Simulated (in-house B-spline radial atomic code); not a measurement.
# Lr⁴⁶⁺: excited configurations in jj coupling

Wanted: excitation energies of Lr⁴⁶⁺ as differences of total energies (ΔSCF).

Program: in-house B-spline radial atomic code version 1. Level of theory: Dirac-Hartree-Fock, average of configuration, Fermi nucleus, basis-set limit. These are calculated values, not measurements, unless marked.

## Step 1: The system

```
element       : lawrencium (Z = 103)
charge        : +46
electrons     : 57
configuration : 1s2 2s2 2p6 3s2 3p6 3d10 4s2 4p6 4d10 4f-6 4f+5
Hamiltonian   : Dirac-Coulomb
nucleus       : Fermi, rms radius 5.947 fm
```

In configurations, a minus sign after the shell means j = l − 1/2 and a plus sign j = l + 1/2; the count of electrons follows.

Input settings:

```ini
Z = 103
electrons = 57.0
configuration = 1s2 2s2 2p6 3s2 3p6 3d10 4s2 4p6 4d10 4f-6 4f+5
hamiltonian = dirac
method = hf
spin_polarised = False
nucleus = fermi
rms_radius = 5.946506266393366
mass_number = 266
atomic_mass = 266.119874
speed_of_light = 137.035999084
```

The reference is known from an earlier run: -36451.568594 hartree in all. Up to eight levels, counted from the top:

```
orbital  occupation  energy (eV)  <r> (bohr)
  3d5/2           6     -6777.35      0.1218
  4s1/2           2     -3956.19      0.2605
  4p1/2           2     -3749.58      0.2564
  4p3/2           4     -3261.60      0.2910
  4d3/2           4     -2941.93      0.2814
  4d5/2           6     -2845.66      0.2913
  4f5/2           6     -2440.13      0.2674
  4f7/2           5     -2411.14      0.2719
```

## Step 2: Configuration 1s2 2s2 2p6 3s2 3p6 3d10 4s2 4p6 4d10 4f-3 4f+7 5s1

Changes to the settings of step 1:

```diff
@@ -2,3 +2,3 @@
 electrons = 57.0
-configuration = 1s2 2s2 2p6 3s2 3p6 3d10 4s2 4p6 4d10 4f-6 4f+5
+configuration = 1s2 2s2 2p6 3s2 3p6 3d10 4s2 4p6 4d10 4f-3 4f+7 5s1
 hamiltonian = dirac
```

Main fields of the result record, rounded:

```text
{
  "status": "converged",
  "iterations": 8,
  "energy [hartree]": {"total": -36435.3823083, "kinetic": 48251.6143467, "nuclear": -93170.6983661, "coulomb": 8976.04975226, "exact_exchange": -492.348041121},
  "breit [hartree]": {"gaunt": 62.89754, "retardation": -6.469382, "frequency_dependence": -1.725053},
  "qed [hartree]": {"self_energy": 56.49358, "uehling": -17.07255, "wichmann_kroll": 1.017909},
  "recoil [hartree]": 0.04062988,
  "total_with_corrections [hartree]": -36340.1996374,
  "orbitals [hartree, bohr; first row names the columns]": [
    ["name", "occ", "eps", "<r>"],
    ["1s1/2", 2.0, -5737.5718, 0.011431],
    ["2s1/2", 2.0, -1185.399, 0.047013],
    ["2p1/2", 2.0, -1149.5566, 0.037376],
    ["2p3/2", 4.0, -898.15779, 0.04918],
    ["3s1/2", 2.0, -363.80256, 0.12287],
    ["3p1/2", 2.0, -347.29175, 0.11458],
    ["3p3/2", 4.0, -286.83791, 0.1353],
    ["3d3/2", 4.0, -261.63257, 0.11588],
    ["3d5/2", 6.0, -250.5773, 0.12187],
    ["4s1/2", 2.0, -146.363, 0.25979],
    ["4p1/2", 2.0, -138.48923, 0.25583],
    ["4p3/2", 4.0, -120.76343, 0.2901],
    ["4d3/2", 4.0, -108.51196, 0.28067],
    ["4d5/2", 6.0, -105.60417, 0.28991],
    ["4f5/2", 3.0, -90.457851, 0.26591],
    ["4f7/2", 7.0, -89.640364, 0.2701],
    ["5s1/2", 1.0, -75.173041, 0.47591]
  ],
  "sum_r [bohr^k]": {"-1": 904.9583, "1": 10.81733, "2": 3.038949},
  "energy_minus_base [hartree]": 16.1862856,
  "energy_minus_base_with_corrections [hartree]": 16.2532088
}
```

It took 0.78 s on 1 thread, shared host.

energy_minus_base is the energy less that of the reference run.

## Step 3: 1s2 2s2 2p6 3s2 3p6 3d10 4s2 4p6 4d10 4f-4 4f+7

Changes to the settings of step 2:

```diff
@@ -2,3 +2,3 @@
 electrons = 57.0
-configuration = 1s2 2s2 2p6 3s2 3p6 3d10 4s2 4p6 4d10 4f-3 4f+7 5s1
+configuration = 1s2 2s2 2p6 3s2 3p6 3d10 4s2 4p6 4d10 4f-4 4f+7
 hamiltonian = dirac
```

Main fields:

```text
{
  "status": "converged",
  "iterations": 8,
  "energy [hartree]": {"total": -36449.6757964, "kinetic": 48239.1490734, "nuclear": -93228.2633063, "coulomb": 9035.46510777, "exact_exchange": -496.026671265},
  "breit [hartree]": {"gaunt": 62.85317, "retardation": -6.463004, "frequency_dependence": -1.725539},
  "qed [hartree]": {"self_energy": 56.39095, "uehling": -17.04126, "wichmann_kroll": 1.016185},
  "recoil [hartree]": 0.0405511,
  "total_with_corrections [hartree]": -36354.6047397,
  "orbitals [hartree, bohr; first row names the columns]": [
    ["name", "occ", "eps", "<r>"],
    ["1s1/2", 2.0, -5736.6872, 0.011431],
    ["2s1/2", 2.0, -1184.2682, 0.047011],
    ["2p1/2", 2.0, -1148.5001, 0.037373],
    ["2p3/2", 4.0, -897.03856, 0.049174],
    ["3s1/2", 2.0, -362.53008, 0.1229],
    ["3p1/2", 2.0, -346.0905, 0.11461],
    ["3p3/2", 4.0, -285.59811, 0.13533],
    ["3d3/2", 4.0, -260.48624, 0.11595],
    ["3d5/2", 6.0, -249.31729, 0.1219],
    ["4s1/2", 2.0, -145.42623, 0.26043],
    ["4p1/2", 2.0, -137.65332, 0.25643],
    ["4p3/2", 4.0, -119.96669, 0.29086],
    ["4d3/2", 4.0, -107.83475, 0.28156],
    ["4d5/2", 6.0, -104.80678, 0.29101],
    ["4f5/2", 4.0, -89.593965, 0.26738],
    ["4f7/2", 7.0, -88.729782, 0.27168]
  ],
  "sum_r [bohr^k]": {"-1": 905.5164, "1": 10.64065, "2": 2.888054},
  "energy_minus_base [hartree]": 1.89279751,
  "energy_minus_base_with_corrections [hartree]": 1.84810648
}
```

It took 0.7 s on 1 thread, shared host.

## Step 4: Run with 1s2 2s2 2p6 3s2 3p6 3d10 4s2 4p6 4d10 4f-3 4f+8

Changes to the settings of step 3:

```diff
@@ -2,3 +2,3 @@
 electrons = 57.0
-configuration = 1s2 2s2 2p6 3s2 3p6 3d10 4s2 4p6 4d10 4f-4 4f+7
+configuration = 1s2 2s2 2p6 3s2 3p6 3d10 4s2 4p6 4d10 4f-3 4f+8
 hamiltonian = dirac
```

Main fields:

```text
{
  "status": "converged",
  "iterations": 8,
  "energy [hartree]": {"total": -36448.8796049, "kinetic": 48236.6540361, "nuclear": -93223.0591695, "coulomb": 9034.97306597, "exact_exchange": -497.447537502},
  "breit [hartree]": {"gaunt": 62.83862, "retardation": -6.463013, "frequency_dependence": -1.726049},
  "qed [hartree]": {"self_energy": 56.39431, "uehling": -17.04135, "wichmann_kroll": 1.01619},
  "recoil [hartree]": 0.04055355,
  "total_with_corrections [hartree]": -36353.8203398,
  "orbitals [hartree, bohr; first row names the columns]": [
    ["name", "occ", "eps", "<r>"],
    ["1s1/2", 2.0, -5736.7391, 0.011431],
    ["2s1/2", 2.0, -1184.3225, 0.047011],
    ["2p1/2", 2.0, -1148.5523, 0.037372],
    ["2p3/2", 4.0, -897.09497, 0.049174],
    ["3s1/2", 2.0, -362.57452, 0.1229],
    ["3p1/2", 2.0, -346.08077, 0.11458],
    ["3p3/2", 4.0, -285.67663, 0.13534],
    ["3d3/2", 4.0, -260.41988, 0.11589],
    ["3d5/2", 6.0, -249.44213, 0.12193],
    ["4s1/2", 2.0, -145.44423, 0.26041],
    ["4p1/2", 2.0, -137.58119, 0.25643],
    ["4p3/2", 4.0, -120.01802, 0.29081],
    ["4d3/2", 4.0, -107.69372, 0.28167],
    ["4d5/2", 6.0, -104.92087, 0.29087],
    ["4f5/2", 3.0, -89.552804, 0.26738],
    ["4f7/2", 8.0, -88.789445, 0.27158]
  ],
  "sum_r [bohr^k]": {"-1": 905.4659, "1": 10.64345, "2": 2.889602},
  "energy_minus_base [hartree]": 2.68898899,
  "energy_minus_base_with_corrections [hartree]": 2.63250643
}
```

It took 0.68 s on 1 thread, shared host.

## Step 5: Configuration 1s2 2s2 2p6 3s2 3p6 3d10 4s2 4p6 4d10 4f-5 4f+6

Changes to the settings of step 4:

```diff
@@ -2,3 +2,3 @@
 electrons = 57.0
-configuration = 1s2 2s2 2p6 3s2 3p6 3d10 4s2 4p6 4d10 4f-3 4f+8
+configuration = 1s2 2s2 2p6 3s2 3p6 3d10 4s2 4p6 4d10 4f-5 4f+6
 hamiltonian = dirac
```

Main fields:

```text
{
  "status": "converged",
  "iterations": 8,
  "energy [hartree]": {"total": -36450.572145, "kinetic": 48241.7417478, "nuclear": -93233.6378412, "coulomb": 9037.1866571, "exact_exchange": -495.862708617},
  "breit [hartree]": {"gaunt": 62.87477, "retardation": -6.463005, "frequency_dependence": -1.725032},
  "qed [hartree]": {"self_energy": 56.38759, "uehling": -17.04116, "wichmann_kroll": 1.016179},
  "recoil [hartree]": 0.04054862,
  "total_with_corrections [hartree]": -36355.482257,
  "orbitals [hartree, bohr; first row names the columns]": [
    ["name", "occ", "eps", "<r>"],
    ["1s1/2", 2.0, -5736.6336, 0.011431],
    ["2s1/2", 2.0, -1184.2121, 0.047011],
    ["2p1/2", 2.0, -1148.4462, 0.037373],
    ["2p3/2", 4.0, -896.98038, 0.049174],
    ["3s1/2", 2.0, -362.48392, 0.1229],
    ["3p1/2", 2.0, -346.09848, 0.11463],
    ["3p3/2", 4.0, -285.51797, 0.13533],
    ["3d3/2", 4.0, -260.55094, 0.11601],
    ["3d5/2", 6.0, -249.19088, 0.12187],
    ["4s1/2", 2.0, -145.40726, 0.26045],
    ["4p1/2", 2.0, -137.72444, 0.25643],
    ["4p3/2", 4.0, -119.91452, 0.29092],
    ["4d3/2", 4.0, -107.97481, 0.28146],
    ["4d5/2", 6.0, -104.69181, 0.29115],
    ["4f5/2", 5.0, -89.634115, 0.26737],
    ["4f7/2", 6.0, -88.669165, 0.27179]
  ],
  "sum_r [bohr^k]": {"-1": 905.5686, "1": 10.63769, "2": 2.886392},
  "energy_minus_base [hartree]": 0.996448936,
  "energy_minus_base_with_corrections [hartree]": 0.970589211
}
```

It took 0.74 s on 1 thread, shared host.

Radial density 4πr²n(r) and radial functions P(r) = rR(r):

```csv
r (bohr),4πr²n,4d5/2,4f7/2
0.00100,43.33,0.0001,0.0000
0.00144,64.56,0.0002,0.0000
0.00208,92.40,0.0005,0.0000
0.00299,124.1,0.0013,0.0000
0.00430,153.7,0.0036,0.0000
0.00619,170.8,0.0098,0.0001
0.00892,167.1,0.0259,0.0005
0.0128,150.8,0.0650,0.0017
0.0185,151.9,0.1567,0.0064
0.0266,185.7,0.3438,0.0221
0.0383,202.4,0.6705,0.0711
0.0552,170.8,1.0914,0.2062
0.0795,181.1,1.3138,0.5179
0.114,192.7,0.8154,1.0683
0.165,126.7,-0.6244,1.7462
0.237,135.2,-1.9489,2.0468
0.341,86.69,-1.8541,1.5763
0.492,13.15,-0.7654,0.6768
0.708,0.3206,-0.1160,0.1262
1.02,0.0006446,-0.0043,0.0068
```

Clear maxima of the radial density (full grid of the record): 0.0074, 0.038, 0.095, 0.24 bohr.

X-ray form factor of the spherical density:

```csv
sinθ/λ (1/Å),f (electrons)
0,57.000
0.1,56.788
0.2,56.158
0.3,55.131
0.4,53.738
0.6,50.032
0.8,45.461
1,40.485
1.4,30.944
1.8,23.575
2.5,16.497
4,10.706
6,6.182
```

## Step 6: All configurations in order

| net move | configuration | energy above the reference (eV) | with Breit, QED, recoil (eV) | largest <r> (bohr) |
| --- | --- | --- | --- | --- |
| 4f5/2 → 4f7/2 | 1s2 2s2 2p6 3s2 3p6 3d10 4s2 4p6 4d10 4f-5 4f+6 | 27.115 | 26.411 | 0.291 |
| 2×4f5/2 → 2×4f7/2 | 1s2 2s2 2p6 3s2 3p6 3d10 4s2 4p6 4d10 4f-4 4f+7 | 51.506 | 50.290 | 0.291 |
| 3×4f5/2 → 3×4f7/2 | 1s2 2s2 2p6 3s2 3p6 3d10 4s2 4p6 4d10 4f-3 4f+8 | 73.171 | 71.634 | 0.291 |
| 3×4f5/2 → 2×4f7/2, 5s | 1s2 2s2 2p6 3s2 3p6 3d10 4s2 4p6 4d10 4f-3 4f+7 5s1 | 440.45 | 442.27 | 0.476 |

The lowest of them is 4f5/2 → 4f7/2 at 27.115 eV and the highest 3×4f5/2 → 2×4f7/2, 5s at 440.45 eV. These are averages over configurations, without correlation, not spectroscopic levels.
